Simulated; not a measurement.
# Ba3Ge: one candidate structure

Aim: relax Ba3Ge from this start, Cu3Au (L1_2) type (Pm-3m, No. 221), and see where it ends.

Program: an electronic-structure code. Level of theory: DFT PBE, scalar-relativistic, plane waves, PAW. These are calculated values, not measurements.

## (1) The starting structure

The structure is cubic, space group Pm-3m (No. 221). The conventional cell has a = 5.037 Å, b = 5.037 Å, c = 5.037 Å, α = 90.00°, β = 90.00°, γ = 90.00°. Ba (site symmetry 4/mmm) is surrounded by 8 Ba at 3.56 Å and 4 Ge at 3.56 Å. Ge (site symmetry m-3m) is surrounded by 12 Ba at 3.56 Å.

Coordinates:

```
Ba Ge
1.0
     5.03654    0.00000    0.00000
     0.00000    5.03654    0.00000
     0.00000    0.00000    5.03654
Ba Ge
3 1
Direct
  0.00000 0.50000 0.50000
  0.50000 0.00000 0.50000
  0.50000 0.50000 0.00000
  0.00000 0.00000 0.00000
```

## (2) A first look at the start

input.yaml reads:

```yaml
crystal:
  lattice:
    - [5.0365437211, 0.0, 0.0]
    - [0.0, 5.0365437211, 0.0]
    - [0.0, 0.0, 5.0365437211]
  atoms:
    - { symbol: Ba, position: [0.0, 0.5, 0.5] }
    - { symbol: Ba, position: [0.5, 0.0, 0.5] }
    - { symbol: Ba, position: [0.5, 0.5, 0.0] }
    - { symbol: Ge, position: [0.0, 0.0, 0.0] }
basis:
  ecutwfc: 420
kpoints:
  mp_grid: { grid: [4, 4, 4] }
hamiltonian:
  xc: pbe
scf:
  occupations: { method: gaussian, width: 0.1 }
  lower_state_search: "off"
output:
  forces: true
  stress: true
  eigenvalues: true
```

Launch:

```
$ dft run input.yaml --threads 1 --pin off --max-ram 2560MiB --backend cpu --events-out ev --progress --plain --runs-dir out
```

Output (excerpt; [...] marks lines left out):

```text
Warning: RAYON_NUM_THREADS=1 ignored (pool sized by the plan → 1); use --threads N
[...]
Pseudopotentials: kind: paw
Pseudopotential: Ba, paw, valence charge 10, recommended cutoff 420 eV (normal), Ba.paw
Pseudopotential: Ge, paw, valence charge 14, recommended cutoff 420 eV (normal), Ge.paw
Functional definition: PBE
[...]
Crystal: 4 atoms, lattice volume = 127.761 Å³
Basis set: ecut = 420 eV, 2517 PW (Γ), exchange–correlation on 72×72×72 points (8 copies of the dense FFT grid, shifted against one another)
Bands: 27, of which v1, the nominal top of the filled ones, is band 22 counted from 1 (21 counted from 0)
Symmetry: 48 space group operations
Space group: Pm-3m (ITA 221), of the structure as read, at distance tolerance 5.0e-5 Å
k-points: 10 of 64
[...]
SCF iter   1: F=—  HF=-22143.816151 eV  |F-HF|=—  |Δ(HF+E_count)|=         —  Δρ=5.47e-3  dr2=1.39e-1  ethr=1.77e-3  ⟨swp⟩=10.0  Hψ=1429  notcnv=0
[...]
SCF iter   9: F=-22143.771439 eV  HF=-22143.771439 eV  |F-HF|=5.17e-9  |Δ(HF+E_count)|=   2.32e-8  Δρ=1.14e-6  dr2=7.30e-9  ethr=2.27e-10  ⟨swp⟩=6.7  Hψ=1180  notcnv=0
[...]
SCF converged after 9 iterations
Free energy (F): -22143.771439 eV
[...]
E sigma→0 (E₀):  -22143.767414 eV
Entropy (-TS):   -0.008050 eV (-2.013 meV/atom)
Fermi energy:    11.047723 eV
[...]
--- Forces (eV/Å), atoms counted from 1 ---
  atom   1  Ba     0.00000000    -0.00000000     0.00000000
  atom   2  Ba     0.00000000    -0.00000000     0.00000000
  atom   3  Ba     0.00000000    -0.00000000    -0.00000000
  atom   4  Ge    -0.00000000     0.00000000    -0.00000000
[...]
--- Stress (GPa, compression-positive) ---
        6.368098       0.000000       0.000000
       -0.000000       6.368098      -0.000000
        0.000000       0.000000       6.368098
  P = ⅓ Tr σ = 6.3681 GPa (63.681 kbar)
--- Band table (eV; the first three rows and the last of 10) ---
  k-point 0: bands = ["-17.5165", "-16.9585", "-16.9585", "-12.3822", "-12.3822", "-12.3822", "-12.3793", "-12.3793", "-3.5389", "-3.5389", "-3.5389", "-2.2155", "-2.2155", "-2.2155", "-1.6187", "-1.6187", "-1.6187", "3.3808", "8.7708", "10.5144", "10.5144", "10.6284", "10.6284", [...]
[...]
```

Run time: 4.9 s. Hardware: 1 thread of Arm Neoverse N1, shared host; peak memory 0.36 GiB.

The probe gives pressure 6.4 GPa, largest force 0.00 eV/Å, gap on this mesh none (metal). Stress or forces are large, so a loose relaxation on a coarse mesh comes first.

## (3) Rough relaxation on the coarse mesh

Changes to input.yaml since step 2:

```diff
@@ -23 +23,6 @@
   eigenvalues: true
+relax:
+  adjacent_minimum: "off"
+  f_tol: 0.04
+  max_steps: 70
+  cell: { stress_tol: 0.4 }
```

Launch:

```
$ dft run input.yaml --threads 1 --pin off --max-ram 2560MiB --backend cpu --events-out ev --progress --plain --runs-dir out
```

Output:

```text
Warning: RAYON_NUM_THREADS=1 ignored (pool sized by the plan → 1); use --threads N
Engine: dft, aarch64-unknown-linux-gnu
Pseudopotentials: kind: paw
Pseudopotential: Ba, paw, valence charge 10, recommended cutoff 420 eV (normal), Ba.paw
Pseudopotential: Ge, paw, valence charge 14, recommended cutoff 420 eV (normal), Ge.paw
Functional definition: PBE
  parameter kappa = 0.804
  parameter beta = 0.06672455060314922
  exchange = pbe_x(kappa = kappa, mu = beta*pi^2/3)
  correlation = pbe_c(beta = beta)
Crystal: 4 atoms, lattice volume = 127.761 Å³
Basis set: ecut = 420 eV, 2517 PW (Γ), exchange–correlation on 72×72×72 points (8 copies of the dense FFT grid, shifted against one another)
Bands: 27, of which v1, the nominal top of the filled ones, is band 22 counted from 1 (21 counted from 0)
Symmetry: 48 space group operations
Space group: Pm-3m (ITA 221), of the structure as read, at distance tolerance 5.0e-5 Å
k-points: 10 of 64
Non-local potential: Ba, projectors of the file, l = 0: 3, l = 1: 2, l = 2: 2, l = 3: 2
Non-local potential: Ge, projectors of the file, l = 0: 2, l = 1: 2, l = 2: 3, l = 3: 1
PAW form: soft (Blöchl's): semilocal exchange-correlation on the pseudo side does not see the compensation charge
PAW one-centre angular grid: Ba, 194 points (default); XC on 64 Gauss nodes
PAW one-centre angular grid: Ge, 590 points (default); XC on 64 Gauss nodes
Initial density: superposition of atomic densities (neutral atoms: chi_scale 0, normalization atom), corrected by the library's trained network
Initial wavefunctions: pseudopotential atomic-orbital guess
Functional: x = pbe(κ = 0.804, μ = 0.2195149727645171), c = pbe(β = 0.06672455060314922)
SCF iter   1: F=—  HF=-22143.816151 eV  |F-HF|=—  |Δ(HF+E_count)|=         —  Δρ=5.47e-3  dr2=1.39e-1  ethr=1.77e-3  ⟨swp⟩=10.0  Hψ=1429  notcnv=0
preconditioner: auto → Resta (q_TF=auto, 2.284 Å⁻¹)  ε∞=3.6  [insulator: Δε(μ)=0.269 eV  Ē_g=10.821 eV  σ=0.100 eV  W_gap=0.69  n_scr=26 (ndim 8)  ℏωp=17.4 eV  f_vac=0.000  D(μ)=1.20/eV (n_scr^D=6)  ε∞_Penn≈3.6]
SCF iter   2: F=—  HF=-22143.784274 eV  |F-HF|=—  |Δ(HF+E_count)|=   3.19e-2  Δρ=3.29e-3  dr2=4.14e-2  ethr=3.17e-4  ⟨swp⟩=1.7  Hψ=366  notcnv=0
preconditioner: auto → Kerker (q_TF=auto, 2.284 Å⁻¹)  [metal: Δε(μ)=0.071 eV  Ē_g=10.816 eV  σ=0.100 eV  W_gap=0.35  n_scr=26 (ndim 8)  ℏωp=17.4 eV  f_vac=0.000  D(μ)=0.99/eV (n_scr^D=0)]
SCF iter   3: F=—  HF=-22143.771783 eV  |F-HF|=—  |Δ(HF+E_count)|=   1.25e-2  Δρ=7.41e-4  dr2=1.76e-3  ethr=9.41e-5  ⟨swp⟩=2.0  Hψ=426  notcnv=0
SCF iter   4: F=—  HF=-22143.771597 eV  |F-HF|=—  |Δ(HF+E_count)|=   1.86e-4  Δρ=4.25e-4  dr2=3.36e-4  ethr=3.99e-6  ⟨swp⟩=2.0  Hψ=461  notcnv=0
SCF iter   5: F=—  HF=-22143.771405 eV  |F-HF|=—  |Δ(HF+E_count)|=   1.93e-4  Δρ=1.58e-4  dr2=7.90e-5  ethr=7.63e-7  ⟨swp⟩=2.1  Hψ=455  notcnv=0
SCF iter   6: F=—  HF=-22143.771452 eV  |F-HF|=—  |Δ(HF+E_count)|=   4.78e-5  Δρ=9.41e-5  dr2=5.26e-5  ethr=1.80e-7  ⟨swp⟩=2.0  Hψ=451  notcnv=0  defer=5
SCF iter   7: F=—  HF=-22143.771441 eV  |F-HF|=—  |Δ(HF+E_count)|=   1.17e-5  Δρ=3.24e-5  dr2=6.19e-6  ethr=1.19e-7  ⟨swp⟩=1.8  Hψ=280  notcnv=0  defer=5
SCF iter   8: F=—  HF=-22143.771439 eV  |F-HF|=—  |Δ(HF+E_count)|=   1.49e-6  Δρ=5.29e-6  dr2=1.52e-7  ethr=1.41e-8  ⟨swp⟩=2.1  Hψ=354  notcnv=0  defer=5
SCF iter   9: F=-22143.771439 eV  HF=-22143.771439 eV  |F-HF|=5.17e-9  |Δ(HF+E_count)|=   2.32e-8  Δρ=1.14e-6  dr2=7.30e-9  ethr=2.27e-10  ⟨swp⟩=6.7  Hψ=1180  notcnv=0
SCF 1 converged in 9 iterations: F = -22143.771439 eV  dr2 = 7.30e-9
relax step   1: F+E_penalty+E_count = -22143.77143917 eV  Δ(F+E_penalty+E_count) = +0.000e0 eV  max|allowed force component| = 1.966e-29 eV/Å  Δτ_max = 0.0000 Å  P = +6.368 GPa  Ω = 127.761 Å³  (9 SCF iters, dr2 threshold 1.00e-7 eV, accepted)
Crystal: 4 atoms, lattice volume = 147.372 Å³
Basis set: ecut = 420 eV, 2897 PW (Γ), exchange–correlation on 72×72×72 points (8 copies of the dense FFT grid, shifted against one another)
Initial density: handed on by an earlier stage of this run
Initial wavefunctions: those handed on with the density
iter 1 solved again at ethr=5.41e-4 eV; its pass at ethr=3.10e-3 eV (dr2=2.38e-1 eV) is discarded
SCF iter   1: F=—  HF=-22144.298682 eV  |F-HF|=—  |Δ(HF+E_count)|=         —  Δρ=7.26e-3  dr2=2.43e-1  ethr=5.41e-4  ⟨swp⟩=1.3  Hψ=1733  notcnv=0
preconditioner: auto → Kerker (q_TF=auto, 2.230 Å⁻¹)  [metal: Δε(μ)=0.032 eV  Ē_g=10.841 eV  σ=0.100 eV  W_gap=0.18  n_scr=26 (ndim 8)  ℏωp=16.2 eV  f_vac=0.000  D(μ)=3.38/eV (n_scr^D=18)]
SCF iter   2: F=—  HF=-22144.251319 eV  |F-HF|=—  |Δ(HF+E_count)|=   4.74e-2  Δρ=3.74e-3  dr2=5.86e-2  ethr=5.41e-4  ⟨swp⟩=2.0  Hψ=411  notcnv=0
SCF iter   3: F=—  HF=-22144.235672 eV  |F-HF|=—  |Δ(HF+E_count)|=   1.56e-2  Δρ=1.41e-3  dr2=6.52e-3  ethr=1.33e-4  ⟨swp⟩=2.0  Hψ=469  notcnv=0
SCF iter   4: F=—  HF=-22144.233287 eV  |F-HF|=—  |Δ(HF+E_count)|=   2.39e-3  Δρ=5.39e-4  dr2=1.40e-3  ethr=1.48e-5  ⟨swp⟩=2.0  Hψ=517  notcnv=0
SCF iter   5: F=—  HF=-22144.232936 eV  |F-HF|=—  |Δ(HF+E_count)|=   3.51e-4  Δρ=1.73e-4  dr2=9.88e-5  ethr=3.19e-6  ⟨swp⟩=2.3  Hψ=453  notcnv=0
SCF iter   6: F=—  HF=-22144.232931 eV  |F-HF|=—  |Δ(HF+E_count)|=   5.51e-6  Δρ=5.22e-5  dr2=9.03e-6  ethr=2.25e-7  ⟨swp⟩=2.1  Hψ=485  notcnv=0
SCF iter   7: F=-22144.232927 eV  HF=-22144.232927 eV  |F-HF|=1.17e-7  |Δ(HF+E_count)|=   3.28e-6  Δρ=1.14e-5  dr2=3.04e-7  ethr=9.09e-10  ⟨swp⟩=8.4  Hψ=1913  notcnv=0
SCF 2 converged in 7 iterations: F = -22144.232927 eV  dr2 = 3.04e-7
relax step   2: F+E_penalty+E_count = -22144.23292737 eV  Δ(F+E_penalty+E_count) = -4.615e-1 eV  max|allowed force component| = 8.053e-30 eV/Å  Δτ_max = 0.0000 Å  P = +1.749 GPa  Ω = 147.372 Å³  energy of the carried Pulay correction = -6.127e-4 eV  (7 SCF iters, dr2 threshold 4.00e-7 eV, accepted)
Crystal: 4 atoms, lattice volume = 156.447 Å³
Basis set: ecut = 420 eV, 3071 PW (Γ), exchange–correlation on 72×72×72 points (8 copies of the dense FFT grid, shifted against one another)
iter 1 solved again at ethr=7.40e-5 eV; its pass at ethr=3.10e-3 eV (dr2=3.26e-2 eV) is discarded
SCF iter   1: F=—  HF=-22144.303358 eV  |F-HF|=—  |Δ(HF+E_count)|=         —  Δρ=2.64e-3  dr2=3.39e-2  ethr=7.40e-5  ⟨swp⟩=2.0  Hψ=1731  notcnv=0
preconditioner: auto → Resta (q_TF=auto, 2.208 Å⁻¹)  ε∞=3.1  [insulator: Δε(μ)=0.105 eV  Ē_g=10.777 eV  σ=0.100 eV  W_gap=0.54  n_scr=26 (ndim 8)  ℏωp=15.7 eV  f_vac=0.000  D(μ)=2.13/eV (n_scr^D=6)  ε∞_Penn≈3.1]
SCF iter   2: F=—  HF=-22144.294663 eV  |F-HF|=—  |Δ(HF+E_count)|=   8.70e-3  Δρ=9.61e-4  dr2=2.05e-3  ethr=7.40e-5  ⟨swp⟩=2.4  Hψ=391  notcnv=0
SCF iter   3: F=—  HF=-22144.294025 eV  |F-HF|=—  |Δ(HF+E_count)|=   6.37e-4  Δρ=3.91e-4  dr2=3.25e-4  ethr=4.66e-6  ⟨swp⟩=2.0  Hψ=471  notcnv=0
SCF iter   4: F=—  HF=-22144.293952 eV  |F-HF|=—  |Δ(HF+E_count)|=   7.31e-5  Δρ=1.14e-4  dr2=2.59e-5  ethr=7.39e-7  ⟨swp⟩=2.1  Hψ=485  notcnv=0
SCF iter   5: F=—  HF=-22144.293951 eV  |F-HF|=—  |Δ(HF+E_count)|=   1.70e-6  Δρ=3.30e-5  dr2=2.75e-6  ethr=5.90e-8  ⟨swp⟩=2.7  Hψ=509  notcnv=0
SCF iter   6: F=-22144.293951 eV  HF=-22144.293951 eV  |F-HF|=4.92e-8  |Δ(HF+E_count)|=   4.65e-7  Δρ=1.08e-5  dr2=2.16e-7  ethr=9.09e-10  ⟨swp⟩=8.4  Hψ=1625  notcnv=0
SCF 3 converged in 6 iterations: F = -22144.293951 eV  dr2 = 2.16e-7
relax step   3: F+E_penalty+E_count = -22144.29395096 eV  Δ(F+E_penalty+E_count) = -6.102e-2 eV  max|allowed force component| = 1.229e-29 eV/Å  Δτ_max = 0.0000 Å  P = +0.464 GPa  Ω = 156.447 Å³  energy of the carried Pulay correction = -8.679e-4 eV  (6 SCF iters, dr2 threshold 4.00e-7 eV, accepted)
Crystal: 4 atoms, lattice volume = 160.000 Å³
Basis set: ecut = 420 eV, 3119 PW (Γ), exchange–correlation on 72×72×72 points (8 copies of the dense FFT grid, shifted against one another)
iter 1 solved again at ethr=1.05e-5 eV; its pass at ethr=3.10e-3 eV (dr2=4.64e-3 eV) is discarded
SCF iter   1: F=—  HF=-22144.300595 eV  |F-HF|=—  |Δ(HF+E_count)|=         —  Δρ=9.63e-4  dr2=4.84e-3  ethr=1.05e-5  ⟨swp⟩=2.0  Hψ=1750  notcnv=0
preconditioner: auto → Resta (q_TF=auto, 2.200 Å⁻¹)  ε∞=3.1  [insulator: Δε(μ)=0.159 eV  Ē_g=10.753 eV  σ=0.100 eV  W_gap=0.73  n_scr=26 (ndim 8)  ℏωp=15.5 eV  f_vac=0.000  D(μ)=1.66/eV (n_scr^D=6)  ε∞_Penn≈3.1]
SCF iter   2: F=—  HF=-22144.299356 eV  |F-HF|=—  |Δ(HF+E_count)|=   1.24e-3  Δρ=3.45e-4  dr2=2.92e-4  ethr=1.05e-5  ⟨swp⟩=2.1  Hψ=337  notcnv=0
SCF iter   3: F=—  HF=-22144.299285 eV  |F-HF|=—  |Δ(HF+E_count)|=   7.11e-5  Δρ=1.31e-4  dr2=3.61e-5  ethr=6.63e-7  ⟨swp⟩=2.8  Hψ=479  notcnv=0
SCF iter   4: F=—  HF=-22144.299280 eV  |F-HF|=—  |Δ(HF+E_count)|=   4.66e-6  Δρ=3.31e-5  dr2=2.83e-6  ethr=8.20e-8  ⟨swp⟩=2.1  Hψ=478  notcnv=0
SCF iter   5: F=—  HF=-22144.299281 eV  |F-HF|=—  |Δ(HF+E_count)|=   7.63e-7  Δρ=2.37e-5  dr2=6.59e-7  ethr=9.09e-10  ⟨swp⟩=8.8  Hψ=1746  notcnv=0
SCF iter   6: F=-22144.299280 eV  HF=-22144.299280 eV  |F-HF|=6.13e-8  |Δ(HF+E_count)|=   7.01e-7  Δρ=6.90e-6  dr2=7.92e-8  ethr=9.09e-10  ⟨swp⟩=5.1  Hψ=1122  notcnv=0
SCF 4 converged in 6 iterations: F = -22144.299280 eV  dr2 = 7.92e-8
relax step   4: F+E_penalty+E_count = -22144.29928019 eV  Δ(F+E_penalty+E_count) = -5.329e-3 eV  max|allowed force component| = 3.870e-30 eV/Å  Δτ_max = 0.0000 Å  P = +0.031 GPa  Ω = 160.000 Å³  energy of the carried Pulay correction = -9.634e-4 eV  (6 SCF iters, dr2 threshold 4.00e-7 eV, accepted)
Basis set: ecut = 420 eV, 3119 PW (Γ), exchange–correlation on 80×80×80 points (8 copies of the dense FFT grid, shifted against one another)
Initial wavefunctions: pseudopotential atomic-orbital guess (no wavefunctions were taken with the density)
iter 1 solved again at ethr=1.35e-6 eV; its pass at ethr=3.10e-3 eV (dr2=5.96e-4 eV) is discarded
SCF iter   1: F=—  HF=-22144.259397 eV  |F-HF|=—  |Δ(HF+E_count)|=         —  Δρ=1.78e-3  dr2=1.66e-4  ethr=1.35e-6  ⟨swp⟩=3.1  Hψ=2046  notcnv=0
preconditioner: auto → Resta (q_TF=auto, 2.200 Å⁻¹)  ε∞=3.1  [insulator: Δε(μ)=0.163 eV  Ē_g=10.746 eV  σ=0.100 eV  W_gap=0.75  n_scr=26 (ndim 8)  ℏωp=15.5 eV  f_vac=0.000  D(μ)=1.58/eV (n_scr^D=6)  ε∞_Penn≈3.1]
SCF iter   2: F=—  HF=-22144.293126 eV  |F-HF|=—  |Δ(HF+E_count)|=   3.37e-2  Δρ=8.97e-4  dr2=4.89e-5  ethr=3.77e-7  ⟨swp⟩=2.1  Hψ=469  notcnv=0
SCF iter   3: F=—  HF=-22144.302043 eV  |F-HF|=—  |Δ(HF+E_count)|=   8.92e-3  Δρ=3.96e-4  dr2=8.96e-6  ethr=1.11e-7  ⟨swp⟩=2.9  Hψ=446  notcnv=0
SCF iter   4: F=—  HF=-22144.304064 eV  |F-HF|=—  |Δ(HF+E_count)|=   2.02e-3  Δρ=9.13e-5  dr2=6.22e-7  ethr=2.04e-8  ⟨swp⟩=2.0  Hψ=458  notcnv=0
SCF iter   5: F=—  HF=-22144.304168 eV  |F-HF|=—  |Δ(HF+E_count)|=   1.04e-4  Δρ=1.46e-5  dr2=2.35e-8  ethr=1.41e-9  ⟨swp⟩=2.1  Hψ=461  notcnv=0
SCF iter   6: F=-22144.304170 eV  HF=-22144.304170 eV  |F-HF|=6.30e-8  |Δ(HF+E_count)|=   2.71e-6  Δρ=2.37e-6  dr2=2.28e-9  ethr=5.82e-12  ⟨swp⟩=5.7  Hψ=1272  notcnv=0
SCF 5 converged in 6 iterations: F = -22144.304170 eV  dr2 = 2.28e-9
relax step   5: F+E_penalty+E_count = -22144.30417040 eV  Δ(F+E_penalty+E_count) = -4.890e-3 eV  max|allowed force component| = 5.399e-30 eV/Å  Δτ_max = 0.0000 Å  P = +0.103 GPa  Ω = 160.000 Å³  stress off target by 1.03e-1 GPa  SCF on the basis re-selected at this cell (its energy is not comparable with the rows above)  (6 SCF iters)
basis re-selected at this cell: Δ(F+E_penalty+E_count) = -4.890e-3 eV, ΔP = +0.072 GPa vs the last step (what re-selecting the basis moved, of the pressure what is left beyond the Pulay correction that the steps carried, after the strain that the cell walked since its last selection, with what the two solves' SCF thresholds leave and, on support functions, any second-order correction that the steps lacked; it is no measure of the basis error at this ecutwfc). The dense FFT grid was sized anew with the basis: this SCF ran on 40×40×40 points, the steps before it on 36×36×36, so part of this shift can come from that change (see relax.cell in the input reference). This SCF's stress stands 1.03e-1 GPa from its target on what of the cell is left free (relax.cell.stress_tol is 4.00e-1 GPa) and its largest allowed force component is 5.40e-30 eV/Å (relax.f_tol is 4.00e-2 eV/Å): within both
SCF converged after 6 iterations
Free energy (F): -22144.304170 eV
Harris-Foulkes:  -22144.304170 eV  (|F-HF|=6.30e-8)
Internal energy: -22144.296214 eV  (E = F + TS)
E sigma→0 (E₀):  -22144.300192 eV
Entropy (-TS):   -0.007957 eV (-1.989 meV/atom)
Fermi energy:    8.473719 eV
--- Per-component energies (eV) ---
  E_band       = -303.371578
  E_kinetic    = 615.367548
  E_local      = -3569.871614  (includes V_loc(G=0)·N_el)
  E_nonlocal   = 588.671385
  E_hartree    = 1475.559791
  E_xc         = -578.567600
  E_vxc        = -470.147496  (∫ρ·V_xc dr)
  E_paw        = -17696.593889  (= ΣΔE_a)
  E_vpaw       = -418.510536  (= ΣTr[D̂ρ^β])
  E_aug_tail   = 0.000289  (compensation charges beyond the density's cutoff)
  E_ewald      = -2978.862124
  E_smearing   = -0.007957  (= −TS)
  E_closure    = -0.000000  (closes the sum)
  Σ components = -22144.304170   (vs F -22144.304170, Δ=0.00e0)
--- Forces (eV/Å), atoms counted from 1 ---
  atom   1  Ba    -0.00000000     0.00000000     0.00000000
  atom   2  Ba    -0.00000000    -0.00000000     0.00000000
  atom   3  Ba     0.00000000     0.00000000     0.00000000
  atom   4  Ge     0.00000000    -0.00000000    -0.00000000
  max |Σ_I F_I| component: 5.75e-30 eV/Å
--- Stress (GPa, compression-positive) ---
        0.103034      -0.000000      -0.000000
       -0.000000       0.103034       0.000000
       -0.000000       0.000000       0.103034
  P = ⅓ Tr σ = 0.1030 GPa (1.030 kbar)
--- Band table (eV; the first three rows and the last of 10) ---
  k-point 0: bands = ["-20.1798", "-19.9321", "-19.9321", "-15.1208", "-15.1208", "-15.1208", "-15.1193", "-15.1193", "-5.8761", "-5.8761", "-5.8761", "-5.1287", "-5.1287", "-5.1287", "-4.7817", "-4.7817", "-4.7817", "1.1948", "6.4291", "8.2246", "8.2246", "8.3992", "8.3992", "8.3992", "8.6901", "8.6901", "8.6901"]
  k-point 1: bands = ["-20.1488", "-19.9641", "-19.9316", "-15.1208", "-15.1208", "-15.1208", "-15.1193", "-15.1192", "-5.7938", "-5.7938", "-5.7513", "-5.1724", "-5.1724", "-5.1485", "-4.9862", "-4.8405", "-4.8405", "1.3708", "6.7742", "7.2305", "7.9757", "7.9757", "8.5667", "8.7623", "9.1270", "9.4102", "9.4102"]
  k-point 2: bands = ["-20.0982", "-20.0157", "-19.9311", "-15.1209", "-15.1209", "-15.1208", "-15.1194", "-15.1192", "-5.6794", "-5.6794", "-5.4269", "-5.3870", "-5.2585", "-5.2585", "-5.1681", "-4.8888", "-4.8888", "1.5605", "6.3175", "7.7508", "7.7508", "7.7657", "8.7965", "9.6428", "10.3520", "10.4982", "10.5156"]
  k-point 9: bands = ["-20.0129", "-20.0129", "-20.0129", "-15.1207", "-15.1207", "-15.1207", "-15.1191", "-15.1191", "-6.3117", "-5.7594", "-5.7594", "-5.7594", "-4.8409", "-4.8409", "-4.7577", "-4.7577", "-4.7577", "1.3650", "7.9652", "7.9652", "7.9652", "8.1924", "8.1924", "8.1924", "10.2642", "10.5247", "10.5247"]
--- Relaxed structure (4 steps of the walk, 4 accepted, 1 SCFs on fresh bases) ---
  F+E_penalty+E_count = -22144.30417040 eV   max|allowed force component| = 5.399e-30 eV/Å   (the final SCF, on the basis selected at the relaxed cell)
  cell:  # Å, volume = 159.9997 Å³
    - [5.428831941015695, 9.870390964984584e-34, -1.2839532962581571e-33]
    - [4.734577779951954e-34, 5.428831941015695, 0.0]
    - [-1.1555579666323415e-33, 0.0, 5.428831941015695]
  atoms:
    - { symbol: Ba, position: [2.9874311678205154e-35, 0.5, 0.5] }
    - { symbol: Ba, position: [0.5, -3.664582232532287e-35, 0.5] }
    - { symbol: Ba, position: [0.5, 0.5, 1.7960978851819555e-48] }
    - { symbol: Ge, position: [-1.7406765604531816e-34, 7.966483114200125e-36, 1.2746372982715632e-35] }
```

It took 27 s on 1 thread of Arm Neoverse N1, shared host; peak memory 0.4 GiB.

Step by step:

```csv
step,energy from step 1 (eV/cell),largest force component (eV/Å),pressure (GPa),volume (Å³)
1,0.0000,0.0000,6.37,127.76
2,-0.4615,0.0000,1.75,147.37
3,-0.5225,0.0000,0.46,156.45
4,-0.5278,0.0000,0.03,160.00
5,-0.5327,0.0000,0.10,160.00
```

Step 1 is the start. Step 5 repeats the geometry before it on a plane-wave basis chosen anew for that cell, so its energy need not be comparable with the rows above.

|  | before | after | change |
| --- | --- | --- | --- |
| a (Å) | 5.037 | 5.429 | +7.8 % |
| b (Å) | 5.037 | 5.429 | +7.8 % |
| c (Å) | 5.037 | 5.429 | +7.8 % |
| volume (Å³/atom) | 31.94 | 40.00 | +25.2 % |
| shortest distance (Å) | 3.561 | 3.839 | +7.8 % |
| space group (0.01 Å) | Pm-3m | Pm-3m | same |

The run keeps the 48 symmetry operations of the start, so it could not have lowered the symmetry.

(Continued in part 2 of 2.)
